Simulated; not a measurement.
# YbS: the cost of one run

Computed with an electronic-structure code (DFT PBE, scalar-relativistic, plane waves, PAW, unless a step's input says otherwise).

3 further runs of the same task are left out: 2 that didn't finish, 1 set aside as unsound or not needed. Runs told in other sessions of the task aren't counted.

### Step 1. The starting structure

It takes space group P6_3/mmc (No. 194, hexagonal). The conventional cell has a = 4.736 Å, b = 4.736 Å, c = 5.569 Å, α = 90.00°, β = 90.00°, γ = 120.00°. Yb (site symmetry -6m2) has 5 S at 2.73 to 2.78 Å in its first shell of neighbours. S (site symmetry -6m2) has 5 Yb at 2.73 to 2.78 Å in its first shell of neighbours.

Coordinates:

```
Yb S
1.0
     4.73569    0.00000    0.00000
    -2.36784    4.10123    0.00000
     0.00000    0.00000    5.56907
Yb S
2 2
Direct
  0.66667 0.33333 0.06260
  0.33333 0.66667 0.56260
  0.66667 0.33333 0.56260
  0.33333 0.66667 0.06260
```

This cell comes from an earlier session at PBE: 27.041 Å³/atom at 0.01 GPa, on a 8×8×6 mesh.

The changes: atom 2 (Yb) moved 0.2 Å along z; atom 4 (S) moved 0.12 Å along z; strain e5 = -0.01, atoms carried along; strain e5 = +0.02, atoms carried along; all atoms moved at random (σ = 0.06 Å), cell strained at random (1 %); all atoms moved at random (σ = 0.06 Å), cell strained at random (1 %).

### Step 2. Atom 2 (Yb) moved 0.2 Å along z

File input.yaml:

```yaml
crystal:
  lattice:
    - [4.7356891959, 0.0, 0.0]
    - [-2.3678445979, 4.1012271481, 0.0]
    - [0.0, 0.0, 5.5690689091]
  atoms:
    - { symbol: Yb, position: [0.6666666667, 0.3333333333, 0.0626] }
    - { symbol: Yb, position: [0.3333333333, 0.6666666667, 0.5985126459] }
    - { symbol: S, position: [0.6666666667, 0.3333333333, 0.5626] }
    - { symbol: S, position: [0.3333333333, 0.6666666667, 0.0626] }
basis:
  ecutwfc: 420
  ecutrho_ratio: 4
kpoints:
  mp_grid: { grid: [8, 8, 6] }
hamiltonian:
  xc: pbe
scf:
  occupations: { method: gaussian, width: 0.05 }
output:
  forces: true
  stress: true
  eigenvalues: true
  write_density: true
  write_potential: true
  elf: true
  volumetric_format: npy
```

On the command line:

```bash
dft run input.yaml --threads 2 --pin off --max-ram 2662MiB --backend cpu --events-out ev --progress --plain --runs-dir out
```

**Question.** How long does this run take on 2 threads of Arm Neoverse V2, shared host, and how much memory does it need?

About 14 s, with a peak of 0.43 GiB.
